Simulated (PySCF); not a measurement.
# One shape, several levels: SrO (SMILES [O][Sr])

We compute a comparison of 6 runs (HF/STO-3G, HF/3-21G, B3LYP/3-21G, B2PLYP/def2-SVP, PBE0/def2-SVP, r2SCAN/def2-TZVP) of SrO. 

Program for the calculation: PySCF 2.14.0.

**1. The structure to begin with**

The species is SrO (2 atoms), meant as a singlet with charge 0. SMILES: `[O][Sr]`. The shape is that of a PBE0-D4/def2-TZVP optimisation.

Bond lengths: O1–Sr2 1.912 Å.

**2. Energy and forces at HF/STO-3G (run 1)**

start.xyz

```xyz
2
OSr
O      0.000000     0.000000     0.045510
Sr     0.000000     0.000000     1.957660
```

calc.py

```python
import pyscf.grad
from pyscf import gto, scf

mol = gto.Mole()
mol.atom = 'start.xyz'
mol.verbose = 4
mol.max_memory = 1860
mol.charge = 0
mol.basis = 'sto-3g'
mol.build()

myscf = scf.RHF(mol)
myscf.conv_tol = 1e-10
myscf.kernel()
if not myscf.converged:
    myscf = myscf.newton().run(myscf.mo_coeff, myscf.mo_occ)

energy = myscf.e_tot
print('E = %.10f Eh' % energy)
grad = myscf.Gradients().kernel()
dip = myscf.dip_moment()
pop, q = myscf.mulliken_pop()
```

Command:

```console
$ OMP_NUM_THREADS=1 python calc.py
```

Log:

```text
PySCF version 2.14.0

[INPUT] num. atoms = 2
[INPUT] num. electrons = 46
[INPUT] charge = 0
[INPUT] spin (= nelec alpha-beta = 2S) = 0
[INPUT] symmetry False subgroup None
[INPUT] Mole.unit = angstrom
[INPUT] Symbol           X                Y                Z      unit          X                Y                Z       unit  Magmom
[INPUT]  1 O      0.000000000000   0.000000000000   0.045510000000 AA    0.000000000000   0.000000000000   0.086001435929 Bohr   0.0
[INPUT]  2 Sr     0.000000000000   0.000000000000   1.957660000000 AA    0.000000000000   0.000000000000   3.699441245016 Bohr   0.0

nuclear repulsion = 84.1303622203698
number of shells = 13
number of NR pGTOs = 81
number of NR cGTOs = 27
basis = sto-3g
ecp = {}

[... 43 lines left out ...]
converged SCF energy = -3172.71610177187
[... 9 lines left out ...]
Dipole moment(X, Y, Z, Debye): -0.00000, -0.00000,  1.70214
[... 30 lines left out ...]
charge of    1Sr =      0.35102
```

It took 1.4 s on 1 thread of Intel Xeon at 2.70GHz, shared host; peak memory 0.12 GiB.

**3. Energy and forces at HF/3-21G (run 2)**

job.py

```python
# SrO
import pyscf.grad
from pyscf import gto

mol = gto.Mole()
mol.atom = [
    ('O', (0.000000, 0.000000, 0.045510)),
    ('Sr', (-0.000000, -0.000000, 1.957660)),
]
mol.max_memory = 1860
mol.basis = '3-21g'
mol.verbose = 3
mol.build()

mf = mol.RHF()
mf.conv_tol = 1e-10
mf.kernel()
if not mf.converged:
    mf = mf.newton().run(mf.mo_coeff, mf.mo_occ)

energy = mf.e_tot
print('E = %.10f Eh' % energy)
grad = mf.Gradients().kernel()
dip = mf.dip_moment()
pop, q = mf.mulliken_pop()
```

Command:

```console
$ OMP_NUM_THREADS=1 python job.py
```

Log:

```text
converged SCF energy = -3191.32268660592
E = -3191.3226866059 Eh
--------------- RHF gradients ---------------
         x                y                z
0 O    -0.0000000000     0.0000000000     0.1454683869
1 Sr     0.0000000000    -0.0000000000    -0.1454683869
----------------------------------------------
Dipole moment(X, Y, Z, Debye):  0.00000, -0.00000,  2.23208
 ** Mulliken pop  **
pop of  0 O 1s            1.98608
pop of  0 O 2s            0.42384
pop of  0 O 3s            1.56996
pop of  0 O 2px           0.81400
pop of  0 O 2py           0.81400
pop of  0 O 2pz           0.35964
pop of  0 O 3px           1.13249
pop of  0 O 3py           1.13249
pop of  0 O 3pz           0.58325
pop of  1 Sr 1s           1.99997
pop of  1 Sr 2s           1.99991
pop of  1 Sr 3s           1.99936
pop of  1 Sr 4s           2.00393
pop of  1 Sr 5s           0.77719
pop of  1 Sr 6s           0.02532
pop of  1 Sr 2px          1.99977
pop of  1 Sr 2py          1.99977
pop of  1 Sr 2pz          1.99955
pop of  1 Sr 3px          1.99942
pop of  1 Sr 3py          1.99942
pop of  1 Sr 3pz          1.99898
pop of  1 Sr 4px          1.97615
pop of  1 Sr 4py          1.97615
pop of  1 Sr 4pz          1.93930
pop of  1 Sr 5px          0.09407
pop of  1 Sr 5py          0.09407
pop of  1 Sr 5pz          0.23483
pop of  1 Sr 6px         -0.01589
pop of  1 Sr 6py         -0.01589
pop of  1 Sr 6pz          0.09924
pop of  1 Sr 3dxy         2.00000
pop of  1 Sr 3dyz         1.99999
pop of  1 Sr 3dz^2        1.99964
pop of  1 Sr 3dxz         1.99999
pop of  1 Sr 3dx2-y2      2.00000
 ** Mulliken atomic charges  **
charge of    0O =     -0.81575
charge of    1Sr =      0.81575
```

Run time: 1.6 s. Hardware: 1 thread of Intel Xeon at 2.70GHz, shared host; peak memory 0.12 GiB.

Runs 3 to 5 aren't shown in full; the table further down has their settings and results.

**4. Energy and gradient at r2SCAN/def2-TZVP (core potential) (run 6)**

run.py

```python
import pyscf.grad
from pyscf import gto, dft

molecule = gto.M(
    atom='''
O        0.000000       0.000000       0.045510
Sr       0.000000       0.000000       1.957660
''',
    ecp={'Sr': 'def2-svp'},
    spin=0,
    verbose=4,
    basis='def2-tzvp',
    max_memory=1860,
)

calc0 = dft.RKS(molecule, xc='r2scan')
calc0.conv_tol = 1e-10
calc0.grids.level = 5
calc0.kernel()
if not calc0.converged:
    calc0 = calc0.newton().run(calc0.mo_coeff, calc0.mo_occ)

e_final = calc0.e_tot
print('Final energy', e_final)
grad = calc0.Gradients().kernel()
calc0.analyze()
```

Command:

```console
$ OMP_NUM_THREADS=1 python run.py
```

Log:

```text
PySCF version 2.14.0

[INPUT] num. atoms = 2
[INPUT] num. electrons = 18
[INPUT] charge = 0
[INPUT] spin (= nelec alpha-beta = 2S) = 0
[INPUT] symmetry False subgroup None
[INPUT] Mole.unit = angstrom
[INPUT] Symbol           X                Y                Z      unit          X                Y                Z       unit  Magmom
[INPUT]  1 O      0.000000000000   0.000000000000   0.045510000000 AA    0.000000000000   0.000000000000   0.086001435929 Bohr   0.0
[INPUT]  2 Sr     0.000000000000   0.000000000000   1.957660000000 AA    0.000000000000   0.000000000000   3.699441245016 Bohr   0.0

nuclear repulsion = 22.1395690053605
number of shells = 24
number of NR pGTOs = 99
number of NR cGTOs = 64
basis = def2-tzvp
ecp = {'Sr': 'def2-svp'}

[... 82 lines left out ...]
MO #1   energy= -18.7903845430575  occ= 2
[... 8 lines left out ...]
MO #10  energy= -0.0648304209285548 occ= 0
[... 8 lines left out ...]
MO #19  energy= 0.0993849566770531 occ= 0
[... 8 lines left out ...]
MO #28  energy= 0.591099887183844  occ= 0
[... 8 lines left out ...]
MO #37  energy= 0.90643681333647   occ= 0
[... 8 lines left out ...]
MO #46  energy= 2.78788291901146   occ= 0
[... 8 lines left out ...]
MO #55  energy= 5.38057059284284   occ= 0
[... 8 lines left out ...]
MO #64  energy= 70.2025686153792   occ= 0
[... 69 lines left out ...]
Dipole moment(X, Y, Z, Debye): -0.00000,  0.00000,  8.19329
```

Run time: 14 s. Hardware: 1 thread of Intel Xeon at 2.70GHz, shared host; peak memory 0.64 GiB.

**5. The series**

| run | level | integration grid | task | energy (Eh) | dipole moment (D) | HOMO energy (eV) | LUMO energy (eV) | wall time |
| --- | --- | --- | --- | --- | --- | --- | --- | --- |
| 1 | HF/STO-3G | – | gradient | -3172.716102 | 1.70 | -1.47 | 7.14 | 1.4 s |
| 2 | HF/3-21G | – | gradient | -3191.322687 | 2.23 | -4.86 | 0.00 | 1.6 s |
| 3 | B3LYP/3-21G | 5 | gradient | -3193.586821 | 3.90 | -4.20 | -2.43 | 11 s |
| 4 | B2PLYP/def2-SVP (core potential) | 5 | energy | -105.661622 | 9.35 | -5.59 | -1.22 | 4.8 s |
| 5 | PBE0/def2-SVP (core potential) | 5 | gradient | -105.735814 | 8.39 | -4.62 | -1.73 | 6.9 s |
| 6 | r2SCAN/def2-TZVP (core potential) | 5 | gradient | -105.916058 | 8.19 | -3.59 | -1.76 | 14 s |

**6. Summary of results**

| quantity | value |
| --- | --- |
| run 6: total energy | -105.91606 Eh |
| run 6: dipole moment | 8.19 D |
| run 6: HOMO energy | -3.59 eV |
| run 6: LUMO energy | -1.76 eV |
| run 6: HOMO–LUMO gap | 1.83 eV |
| run 6: largest force on an atom | 0.388 eV/Å |

What this shows: The dipole moment (its size) runs from 1.70 D (HF/STO-3G) to 9.35 D (B2PLYP/def2-SVP). The two ends differ in method and basis and core potential. A double hybrid's value is that of its SCF part. So wide a spread suggests that the runs ended on unlike SCF solutions, not only an effect of the method. The HOMO–LUMO gap runs from 1.77 eV (B3LYP/3-21G) to 8.61 eV (HF/STO-3G). The two ends differ in method and basis. Totals of different functionals can't be ranked against each other. Some runs of one species differ in core potentials or relativity; totals across that change don't compare. In run 1 the basis is minimal, so the values are rough. In runs 1, 2, 3 relativity is left out where basis or elements ask for it. All runs together took 40 s, the longest 14 s.
